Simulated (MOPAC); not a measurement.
# One shape, several levels: CH8GeNSi− (SMILES C[N-][SiH2][GeH3])

We compute a comparison of 5 runs (PM3, PM6, PM6-DH+, PM7) of CH8GeNSi−. 

Program for the calculation: MOPAC 23.2.5.

4 further runs of the same task are left out: 3 that didn't finish, 1 set aside as unsound or not needed.

**1. The system as given**

CH8GeNSi−: 12 atoms, total charge -1, spin state singlet. SMILES: `C[N-][SiH2][GeH3]`. Geometry: a GFN2-xTB relaxation, a rough one for these elements and not checked as a minimum. This is one conformer, not always the lowest.

Bond lengths: C1–N2 1.424 Å, N2–Si3 1.639 Å, Si3–Ge4 2.418 Å, C1–H5 1.107 Å, C1–H6 1.101 Å, C1–H7 1.108 Å, Si3–H8 1.478 Å, Si3–H9 1.504 Å, Ge4–H10 1.559 Å, Ge4–H11 1.566 Å, Ge4–H12 1.559 Å. Some angles: C1–N2–Si3 124.3°, N2–Si3–Ge4 115.6°, N2–C1–H5 113.3°, N2–C1–H6 109.3°, N2–C1–H7 113.9°, N2–Si3–H8 109.3°, N2–Si3–H9 124.2°, Ge4–Si3–H8 104.4°, Ge4–Si3–H9 96.8°, Si3–Ge4–H10 124.8°.

**2. Energy and gradient at PM3 (run 1)**

The input, run.mop:

```
DISP GRADIENTS 1SCF CHARGE=-1 SINGLET BONDS PM3 AUX(PRECISION=9) THREADS=1
job CH8GeNSi
C[N-][SiH2][GeH3]
C -1.208760 1 1.659500 1 0.320750 1
N -0.938200 1 0.603480 1 1.237190 1
Si -0.421290 1 -0.889110 1 0.799100 1
Ge 1.449970 1 -0.939720 1 -0.731170 1
H -2.185720 1 1.556120 1 -0.189030 1
H -1.235060 1 2.615550 1 0.866000 1
H -0.450250 1 1.764330 1 -0.480690 1
H 0.063520 1 -1.607950 1 1.995480 1
H -1.269760 1 -1.898050 1 0.076110 1
H 2.891920 1 -0.453290 1 -0.390970 1
H 1.928780 1 -2.258350 1 -1.428000 1
H 1.374850 1 -0.152490 1 -2.074780 1
```

Launch:

```sh
$ mopac run.mop
```

run.out:

```text
MOPAC v23.2.5
PM3 CALCULATION RESULTS
[...]
           Empirical Formula: C H8 N Si Ge  =    12 atoms
      MOLECULAR POINT GROUP   :   C1
[...]
     SCF FIELD WAS ACHIEVED
[...]
                              SUM =          8.48079 KCAL/MOL = FINAL HEAT OF FORMATION
          TOTAL ENERGY            =       -563.83312 EV
          ELECTRONIC ENERGY       =      -1870.27666 EV
          CORE-CORE REPULSION     =       1306.44354 EV
          COSMO AREA              =        143.89 SQUARE ANGSTROMS
          COSMO VOLUME            =        140.09 CUBIC ANGSTROMS
          GRADIENT NORM           =        116.36916          =       33.59288 PER ATOM
          IONIZATION POTENTIAL    =          2.801046 EV
          HOMO LUMO ENERGIES (EV) =         -2.801  3.582
          NO. OF FILLED LEVELS    =         13
          MOLECULAR WEIGHT        =        134.7564         POINT GROUP:  C1
[...]
 DIPOLE           X         Y         Z       TOTAL
 POINT-CHG.     0.300    -0.721    -0.415     0.884
 HYBRID         0.973    -0.451    -1.938     2.214
 SUM            1.272    -1.171    -2.353     2.920
[...]
 * JOB ENDED NORMALLY *
[...]
```

Wall time 0.04 s (1 thread of Arm Neoverse N1, shared host).

**3. Energy and gradient at PM6 (run 2)**

The input, mol.mop:

```
PM6 GRADIENTS DISP CHARGE=-1 1SCF BONDS AUX(PRECISION=9) THREADS=1


C     -1.208760 +1     1.659500 +1     0.320750 +1
N     -0.938200 +1     0.603480 +1     1.237190 +1
Si    -0.421290 +1    -0.889110 +1     0.799100 +1
Ge     1.449970 +1    -0.939720 +1    -0.731170 +1
H     -2.185720 +1     1.556120 +1    -0.189030 +1
H     -1.235060 +1     2.615550 +1     0.866000 +1
H     -0.450250 +1     1.764330 +1    -0.480690 +1
H      0.063520 +1    -1.607950 +1     1.995480 +1
H     -1.269760 +1    -1.898050 +1     0.076110 +1
H      2.891920 +1    -0.453290 +1    -0.390970 +1
H      1.928780 +1    -2.258350 +1    -1.428000 +1
H      1.374850 +1    -0.152490 +1    -2.074780 +1
```

Launch:

```sh
$ mopac mol.mop
```

mol.out:

```text
MOPAC v23.2.5
PM6 CALCULATION RESULTS
[...]
           Empirical Formula: C H8 N Si Ge  =    12 atoms
      MOLECULAR POINT GROUP   :   C1
[...]
     SCF FIELD WAS ACHIEVED
[...]
                              SUM =        212.51157 KCAL/MOL = FINAL HEAT OF FORMATION
          TOTAL ENERGY            =       -554.98099 EV
          ELECTRONIC ENERGY       =      -1926.72027 EV
          CORE-CORE REPULSION     =       1371.73927 EV
          COSMO AREA              =        143.89 SQUARE ANGSTROMS
          COSMO VOLUME            =        140.09 CUBIC ANGSTROMS
          GRADIENT NORM           =        106.09998          =       30.62843 PER ATOM
          IONIZATION POTENTIAL    =          3.733047 EV
          HOMO LUMO ENERGIES (EV) =         -3.733  4.869
          NO. OF FILLED LEVELS    =         13
          MOLECULAR WEIGHT        =        134.7564         POINT GROUP:  C1
[...]
 DIPOLE           X         Y         Z       TOTAL
 POINT-CHG.     2.372    -0.701    -3.316     4.137
 HYBRID         1.627     0.259    -2.007     2.596
 SUM            3.999    -0.442    -5.323     6.672
[...]
 * JOB ENDED NORMALLY *
[...]
```

Run time: 0.04 s. Hardware: 1 thread of Arm Neoverse N1, shared host.

Run 3 isn't shown in full; the table further down has it.

**4. Energy and gradient at PM7 (run 4)**

The input, input.mop:

```
PM7 CHARGE=-1 GRADIENTS DISP 1SCF BONDS AUX(PRECISION=6) T=10M THREADS=1
CH8GeNSi

C     -1.208760 +1     1.659500 +1     0.320750 +1
N     -0.938200 +1     0.603480 +1     1.237190 +1
Si    -0.421290 +1    -0.889110 +1     0.799100 +1
Ge     1.449970 +1    -0.939720 +1    -0.731170 +1
H     -2.185720 +1     1.556120 +1    -0.189030 +1
H     -1.235060 +1     2.615550 +1     0.866000 +1
H     -0.450250 +1     1.764330 +1    -0.480690 +1
H      0.063520 +1    -1.607950 +1     1.995480 +1
H     -1.269760 +1    -1.898050 +1     0.076110 +1
H      2.891920 +1    -0.453290 +1    -0.390970 +1
H      1.928780 +1    -2.258350 +1    -1.428000 +1
H      1.374850 +1    -0.152490 +1    -2.074780 +1
```

Launch:

```sh
$ mopac input.mop
```

input.out:

```text
MOPAC v23.2.5
PM7 CALCULATION RESULTS
[...]
           Empirical Formula: C H8 N Si Ge  =    12 atoms
      MOLECULAR POINT GROUP   :   C1
[...]
     SCF FIELD WAS ACHIEVED
[...]
                              SUM =          4.82436 KCAL/MOL = FINAL HEAT OF FORMATION
          TOTAL ENERGY            =       -606.24889 EV
          ELECTRONIC ENERGY       =      -1983.77848 EV
          CORE-CORE REPULSION     =       1377.52959 EV
          COSMO AREA              =        143.89 SQUARE ANGSTROMS
          COSMO VOLUME            =        140.09 CUBIC ANGSTROMS
          GRADIENT NORM           =        101.04224          =       29.16838 PER ATOM
          IONIZATION POTENTIAL    =          2.855192 EV
          HOMO LUMO ENERGIES (EV) =         -2.855  4.772
          NO. OF FILLED LEVELS    =         13
          MOLECULAR WEIGHT        =        134.7564         POINT GROUP:  C1
[...]
 DIPOLE           X         Y         Z       TOTAL
 POINT-CHG.     2.602    -1.722    -3.349     4.577
 HYBRID         0.986     0.481    -1.537     1.888
 SUM            3.588    -1.241    -4.886     6.188
[...]
 * JOB ENDED NORMALLY *
[...]
```

It took 0.04 s on 1 thread of Arm Neoverse N1, shared host.

**5. Energy and gradient at PM7 (COSMO acetonitrile) (run 5)**

The input, mopac_ase.py:

```python
from ase.calculators.mopac import MOPAC
from ase import Atoms

atoms = Atoms(
    ['C', 'N', 'Si', 'Ge', 'H', 'H', 'H', 'H', 'H', 'H', 'H', 'H'],
    positions=[
        [-1.208760, 1.659500, 0.320750],
        [-0.938200, 0.603480, 1.237190],
        [-0.421290, -0.889110, 0.799100],
        [1.449970, -0.939720, -0.731170],
        [-2.185720, 1.556120, -0.189030],
        [-1.235060, 2.615550, 0.866000],
        [-0.450250, 1.764330, -0.480690],
        [0.063520, -1.607950, 1.995480],
        [-1.269760, -1.898050, 0.076110],
        [2.891920, -0.453290, -0.390970],
        [1.928780, -2.258350, -1.428000],
        [1.374850, -0.152490, -2.074780],
    ],
)
calc = MOPAC(label="job", method="PM7", task="1SCF GRADIENTS BONDS EPS=35.7 AUX(PRECISION=9) THREADS=1", charge=-1)
atoms.calc = calc
energy = atoms.get_potential_energy()
print(f"heat of formation: {energy:.6f} eV")
print("forces (eV/A):")
for sym, f in zip(atoms.get_chemical_symbols(), atoms.get_forces()):
    print(f"{sym:2s} {f[0]:10.5f} {f[1]:10.5f} {f[2]:10.5f}")
homo, lumo = calc.get_homo_lumo_levels()
print(f"HOMO {homo:.3f} eV, LUMO {lumo:.3f} eV, gap {lumo - homo:.3f} eV")
print("heat of formation (kcal/mol): %.4f" % (calc.get_final_heat_of_formation() / 0.0433641153))
```

Launch:

```sh
$ export ASE_MOPAC_COMMAND="mopac PREFIX.mop > /dev/null 2>&1"
$ python mopac_ase.py
```

What it wrote:

```text
heat of formation: -2.573918 eV
forces (eV/A):
C    -0.27912    0.17420   -1.08265
N    -0.14711    0.61593    1.75029
Si    1.10531   -2.19697   -1.02597
Ge    1.44864   -0.12749   -1.33932
H    -0.15948    0.18533   -0.12597
H    -0.01455    0.19144    0.14391
H    -0.00047    0.31952   -0.16836
H    -0.24363    0.16434   -0.17886
H     0.21064    0.57685    0.28515
H    -0.74851   -0.04191    0.51432
H    -0.59391    0.14343    0.61510
H    -0.57780   -0.00466    0.61237
HOMO -7.578 eV, LUMO 0.283 eV, gap 7.861 eV
heat of formation (kcal/mol): -59.3559
```

The calculator wrote job.mop:

```
PM7 1SCF GRADIENTS BONDS EPS=35.7 AUX(PRECISION=9) THREADS=1 DISP RELSCF=0.0001 CHARGE=-1 
Title: ASE calculation

 C  -1.20876 1 1.6595 1 0.32075 1
 N  -0.9382 1 0.60348 1 1.23719 1
 Si -0.42129 1 -0.88911 1 0.7991 1
 Ge 1.44997 1 -0.93972 1 -0.73117 1
 H  -2.18572 1 1.55612 1 -0.18903 1
 H  -1.23506 1 2.61555 1 0.866 1
 H  -0.45025 1 1.76433 1 -0.48069 1
 H  0.06352 1 -1.60795 1 1.99548 1
 H  -1.26976 1 -1.89805 1 0.07611 1
 H  2.89192 1 -0.45329 1 -0.39097 1
 H  1.92878 1 -2.25835 1 -1.428 1
 H  1.37485 1 -0.15249 1 -2.07478 1
```

Run time: 0.24 s. Hardware: 1 thread of Arm Neoverse N1, shared host.

**6. Overview of the runs**

```tsv
run	level	precise	keywords	heat of formation (kcal/mol)	HOMO energy (eV)	LUMO energy (eV)	HOMO–LUMO gap (eV)	wall time
1	PM3	no	BONDS DISP	8.48	-2.80	3.58	6.38	0.04 s
2	PM6	no	BONDS DISP	212.51	-3.73	4.87	8.60	0.04 s
3	PM6-DH+ (COSMO dichloromethane)	yes	DISP PRECISE	156.82	-7.96	0.57	8.54	0.24 s
4	PM7	no	BONDS DISP	4.82	-2.85	4.77	7.63	0.04 s
5	PM7 (COSMO acetonitrile)	no	BONDS	-59.36	-7.58	0.28	7.86	0.24 s
```

**7. Results**

| quantity | value |
| --- | --- |
| run 5: total energy | -22.38151 Eh |
| run 5: HOMO energy | -7.58 eV |
| run 5: LUMO energy | 0.28 eV |
| run 5: HOMO–LUMO gap | 7.86 eV |
| run 5: dispersion energy | -1.71 kJ/mol |
| run 5: heat of formation at this unrelaxed shape | -59.4 kcal/mol |
| run 5: largest force on an atom | 2.665 eV/Å |

**Reading.** The HOMO–LUMO gap runs from 6.38 eV (PM3) to 8.60 eV (PM6). All runs together took 0.6 s, the longest 0.24 s.
